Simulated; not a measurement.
# TlWS3: one candidate structure, part 2 of 2

Where does TlWS3 go from the start given, BaTiO3 type (P4/mmm, No. 123)?

DFT PBE, scalar-relativistic, plane waves, PAW. Earlier steps stand in the parts before.

## 4. The relaxation (candidate A)

Input file input.yaml:

```yaml
crystal:
  lattice:
    - [4.7800807431, 0.0, 0.0]
    - [0.0, 4.7800807431, 0.0]
    - [0.0, 0.0, 4.7800807431]
  atoms:
    - { symbol: Tl, position: [0.0, 0.0, 0.0] }
    - { symbol: W, position: [0.5, 0.5, 0.5] }
    - { symbol: S, position: [0.5, 0.5, 0.0] }
    - { symbol: S, position: [0.5, 0.0, 0.5] }
    - { symbol: S, position: [0.0, 0.5, 0.5] }
basis:
  ecutwfc: 420
kpoints:
  mp_grid: { grid: [8, 8, 8] }
hamiltonian:
  xc: pbe
scf:
  occupations: { method: gaussian, width: 0.1 }
output:
  forces: true
  stress: true
  eigenvalues: true
relax:
  adjacent_minimum: "off"
  f_tol: 0.01
  max_steps: 80
  cell: { stress_tol: 0.05 }
```

Run with:

```console
$ dft run input.yaml --threads 1 --pin off --max-ram 2560MiB --backend cpu --events-out ev --progress --plain --runs-dir out
```

The log of the run, shortened:

```text
Warning: RAYON_NUM_THREADS=1 ignored (pool sized by the plan → 1); use --threads N
[...]
Pseudopotentials: kind: paw
Pseudopotential: Tl, paw, valence charge 13, recommended cutoff 420 eV (normal), Tl.paw
Pseudopotential: W, paw, valence charge 14, recommended cutoff 420 eV (normal), W.paw
Pseudopotential: S, paw, valence charge 6, recommended cutoff 420 eV (normal), S.paw
Functional definition: PBE
[...]
Crystal: 5 atoms, lattice volume = 109.221 Å³
Basis set: ecut = 420 eV, 2103 PW (Γ), exchange–correlation on 64×64×64 points (8 copies of the dense FFT grid, shifted against one another)
Bands: 28, of which v1, the nominal top of the filled ones, is band 23 counted from 1 (22 counted from 0)
Symmetry: 48 space group operations
Space group: Pm-3m (ITA 221), of the structure as read, at distance tolerance 4.8e-5 Å
k-points: 35 of 512
[...]
       -0.000505       0.000000       0.000000
        0.000000      -0.000505      -0.000000
        0.000000      -0.000000      -0.000505
  P = ⅓ Tr σ = -0.0005 GPa (-0.005 kbar)
--- Band table (eV; the first three rows and the last of 35) ---
[... band rows left out ...]
[...]
--- Relaxed structure (3 steps of the walk, 3 accepted, 1 SCFs on fresh bases) ---
  F+E_penalty+E_count = -24536.42589735 eV   max|allowed force component| = 2.453e-29 eV/Å   (the final SCF, on the basis selected at the relaxed cell)
  cell:  # Å, volume = 108.7919 Å³
    - [4.773814086203956, -1.128474576789396e-34, -1.1234591342258874e-34]
    - [-9.679804147571263e-35, 4.773814086203956, -8.024708101613482e-36]
    - [-9.62964972193618e-35, -8.024708101613482e-36, 4.773814086203956]
  atoms:
    - { symbol: Tl, position: [-8.05814816919299e-36, 6.71512347418094e-36, -2.0145370422670994e-36] }
    - { symbol: W, position: [0.5, 0.5, 0.5] }
    - { symbol: S, position: [0.5, 0.5, -1.5444783990612647e-35] }
    - { symbol: S, position: [0.5, -3.357561737097302e-36, 0.5] }
    - { symbol: S, position: [-4.7005864318997144e-36, 0.5, 0.5] }
```

It took 41 s on 1 thread of Arm Neoverse N1, shared host; peak memory 0.41 GiB.

The steps of the relaxation:

| step | E - E(step 1) (eV/cell) | largest force component (eV/Å) | pressure (GPa) | volume (Å³) |
| --- | --- | --- | --- | --- |
| 1 | 0.0000 | 0.0000 | -0.37 | 109.22 |
| 2 | -0.0006 | 0.0000 | 0.07 | 108.71 |
| 3 | -0.0006 | 0.0000 | 0.00 | 108.79 |
| 4 | -0.0005 | 0.0000 | 0.00 | 108.79 |

Step 1 is the start. Step 4 repeats the geometry before it on a plane-wave basis chosen anew for that cell, so its energy need not be comparable with the rows above.

|  | before | after | change |
| --- | --- | --- | --- |
| a (Å) | 4.780 | 4.774 | -0.1 % |
| b (Å) | 4.780 | 4.774 | -0.1 % |
| c (Å) | 4.780 | 4.774 | -0.1 % |
| volume (Å³/atom) | 21.84 | 21.76 | -0.4 % |
| shortest distance (Å) | 2.390 | 2.387 | -0.1 % |
| space group (0.01 Å) | Pm-3m | Pm-3m | same |

Forces and stress were held to the start's 48 operations: a distortion of lower symmetry was not tested.

## 5. Changed: dr2_threshold 1.0e-09, eigensolver.kind davidson

Input file input.yaml:

```yaml
crystal:
  lattice:
    - [4.7738140862, 0.0, 0.0]
    - [0.0, 4.7738140862, 0.0]
    - [0.0, 0.0, 4.7738140862]
  atoms:
    - { symbol: Tl, position: [0.0, 0.0, 0.0] }
    - { symbol: W, position: [0.5, 0.5, 0.5] }
    - { symbol: S, position: [0.5, 0.5, 0.0] }
    - { symbol: S, position: [0.5, 0.0, 0.5] }
    - { symbol: S, position: [0.0, 0.5, 0.5] }
basis:
  ecutwfc: 420
kpoints:
  mp_grid: { grid: [8, 8, 8] }
hamiltonian:
  xc: pbe
scf:
  occupations: { method: gaussian, width: 0.1 }
  convergence: { dr2_threshold: 1.0e-09 }
  eigensolver: { kind: davidson }
output:
  forces: true
  eigenvalues: true
  stress: true
```

Run with:

```console
$ dft run input.yaml --threads 1 --pin off --max-ram 2560MiB --backend cpu --events-out ev --progress --plain --runs-dir out
```

The log of the run, shortened:

```text
Warning: output.stress: scf.convergence.dr2_threshold = 1e-9 eV is looser than the 5e-10 eV advised for a printed stress (1e-10 eV for each atom of the cell: 5). What an SCF threshold leaves in a stress goes as its square root, and in the free energy as the threshold itself, and one [...]
Warning: RAYON_NUM_THREADS=1 ignored (pool sized by the plan → 1); use --threads N
[...]
[... 5 set-up lines as earlier in the session ...]
[...]
Crystal: 5 atoms, lattice volume = 108.792 Å³
Basis set: ecut = 420 eV, 2103 PW (Γ), exchange–correlation on 64×64×64 points (8 copies of the dense FFT grid, shifted against one another)
Bands: 28, of which v1, the nominal top of the filled ones, is band 23 counted from 1 (22 counted from 0)
[... 1 set-up line as earlier in the session ...]
[...]
SCF iter   8: F=-24536.425897 eV  HF=-24536.425897 eV  |F-HF|=2.80e-10  |Δ(HF+E_count)|=  8.95e-10  Δρ=5.97e-7  dr2=4.50e-10  ethr=1.95e-11  ⟨swp⟩=4.0  Hψ=2406  notcnv=0
the search or the solves at the SCF's close seem to have found levels that the self-consistency loop had missed (the run counts 3). By its estimate they hold under 1e-12 electrons; where the run keeps them, the occupations were computed again with them
[...]
SCF converged after 8 iterations
Free energy (F): -24536.425897 eV
[...]
E sigma→0 (E₀):  -24536.418504 eV
Entropy (-TS):   -0.014787 eV (-2.957 meV/atom)
Fermi energy:    9.214855 eV
[...]
--- Forces (eV/Å), atoms counted from 1 ---
  atom   1  Tl    -0.00000000     0.00000000    -0.00000000
  atom   2  W      0.00000000    -0.00000000     0.00000000
  atom   3  S     -0.00000000     0.00000000     0.00000000
  atom   4  S     -0.00000000    -0.00000000    -0.00000000
  atom   5  S      0.00000000     0.00000000    -0.00000000
[...]
--- Stress (GPa, compression-positive) ---
       -0.000494       0.000000      -0.000000
        0.000000      -0.000494       0.000000
        0.000000       0.000000      -0.000494
  P = ⅓ Tr σ = -0.0005 GPa (-0.005 kbar)
--- Band table (eV; the first three rows and the last of 35) ---
[... band rows left out ...]
[...]
```

Run time: 14 s. Hardware: 1 thread of Arm Neoverse N1, shared host; peak memory 0.38 GiB.

```tsv
run	ending	energy change	pressure (GPa)	gap (eV)	force (eV/Å)	cycles	time
step 4	converged	0	0.0	0.00	0.00	-	41 s
variant	converged	0.0 meV/atom	0.0	0.00	0.00	8	14 s
```

Same state: the changed convergence setting and solver leaves the energy within 0.5 meV/atom.

## 6. Ranking

This closing draws on all 2 parts. Changes of volume or cell count from the first structure of part 1.

Formation energies count from the elements, computed with the same settings in runs not shown here.

Rows marked E are candidates relaxed earlier by the same steps.

```
candidate                                   start  space group at the end  atoms  volume (Å³/atom)  energy above the lowest (meV/atom)  gap on the mesh (eV)  formation energy (eV/atom)
        A           BaTiO3 type (P4/mmm, No. 123)                   Pm-3m      5             21.76                                 0.0                  0.00                      -0.253
       E1  cubic perovskite type (Pm-3m, No. 221)                   Pm-3m      5             21.76                                 0.0                  0.00                      -0.253
```

A and E1 end within 0.1 meV/atom of each other in the same space group, most likely the same structure. The ranking holds among these candidates alone. Candidate A ended in another space group than at the start: P4/mmm to Pm-3m. With -0.25 eV/atom the lowest lies under the elements, which doesn't yet make it stable against other compounds of them. The runs treat Tl, W without spin-orbit coupling. The final runs have no spin polarisation, so a magnetic state may lie lower.
